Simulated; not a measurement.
# TiTlB8: a trial structure relaxed, part 4 of 4

Where does this trial cell of TiTlB8 go when cell and atoms are let free?

DFT PBE+D3(BJ), scalar-relativistic, plane waves, PAW.

## (6) A further run, with the input changed

The input, input.yaml:

```yaml
crystal:
  lattice:
    - [3.0206636107, 0.0, 0.0]
    - [-1.5103318054, 2.6159714232, 0.0]
    - [0.0, 0.0, 12.3630692465]
  atoms:
    - { symbol: Ti, position: [0.0, 0.0, 0.0], spin: 2.0 }
    - { symbol: Tl, position: [0.3333333333, 0.6666666667, 0.5] }
    - { symbol: B, position: [0.3333333333, 0.6666666667, 0.882420456] }
    - { symbol: B, position: [0.6666666667, 0.3333333333, 0.8694154594] }
    - { symbol: B, position: [0.3333333333, 0.6666666667, 0.117579544] }
    - { symbol: B, position: [0.6666666667, 0.3333333333, 0.1305845406] }
    - { symbol: B, position: [0.6666666667, 0.3333333333, 0.2810061836] }
    - { symbol: B, position: [0.0, 0.0, 0.2936213874] }
    - { symbol: B, position: [0.6666666667, 0.3333333333, 0.7189938164] }
    - { symbol: B, position: [0.0, 0.0, 0.7063786126] }
basis:
  ecutwfc: 420
kpoints:
  mp_grid: { grid: [12, 12, 4] }
hamiltonian:
  xc: pbe
  dispersion: d3bj
scf:
  occupations: { method: gaussian, width: 0.1 }
  max_iter: 50
output:
  forces: true
  eigenvalues: true
  stress: true
```

The run is started by

```console
$ dft run input.yaml --threads 1 --pin off --max-ram 2560MiB --backend cpu --events-out ev --progress --plain --runs-dir out
```

The program printed:

```text
Error: inconsistent input (magnetization.spin_polarized): false but per-atom `spin:`, `per_species`, `initial_magnetization`, `magnetic_field`, or `spin_locking` is set
```

It took 0.04 s on 1 thread of Arm Neoverse N1, shared host; peak memory 0.03 GiB.

## (7) Reading the log

The run ended at the input check. It says: «inconsistent input (magnetization.spin_polarized): false but per-atom `spin:`, `per_species`, `initial_magnetization`, `magnetic_field`, or `spin_locking` is set»

The atoms carry spins in the input while the run has one spin channel.

Fix: switch spin polarisation on, or remove the moments.

## (8) Results

This closing draws on all 4 parts. Changes of volume or cell count from the first structure of part 1.

```
                              quantity                                                                        value
symmetry at the end (tolerance 0.05 Å)                                                  space group P-6m2 (No. 187)
                     conventional cell  a = 3.021 Å, b = 3.021 Å, c = 12.363 Å, α = 90.00°, β = 90.00°, γ = 120.00°
                                volume                                                                 9.77 Å³/atom
              energy over the elements                                                                +0.22 eV/atom
                       gap on the mesh                                                                 none (metal)
```

In words: The space group P-6m2 (No. 187) is kept, and the volume per atom shrinks by 4.8 % from the first guess. With a positive formation energy it can't be a ground state. No finished test with a distortion of lower symmetry is shown, so the end may be a saddle point. The runs treat Tl without spin-orbit coupling. Other magnetic orders were not searched.
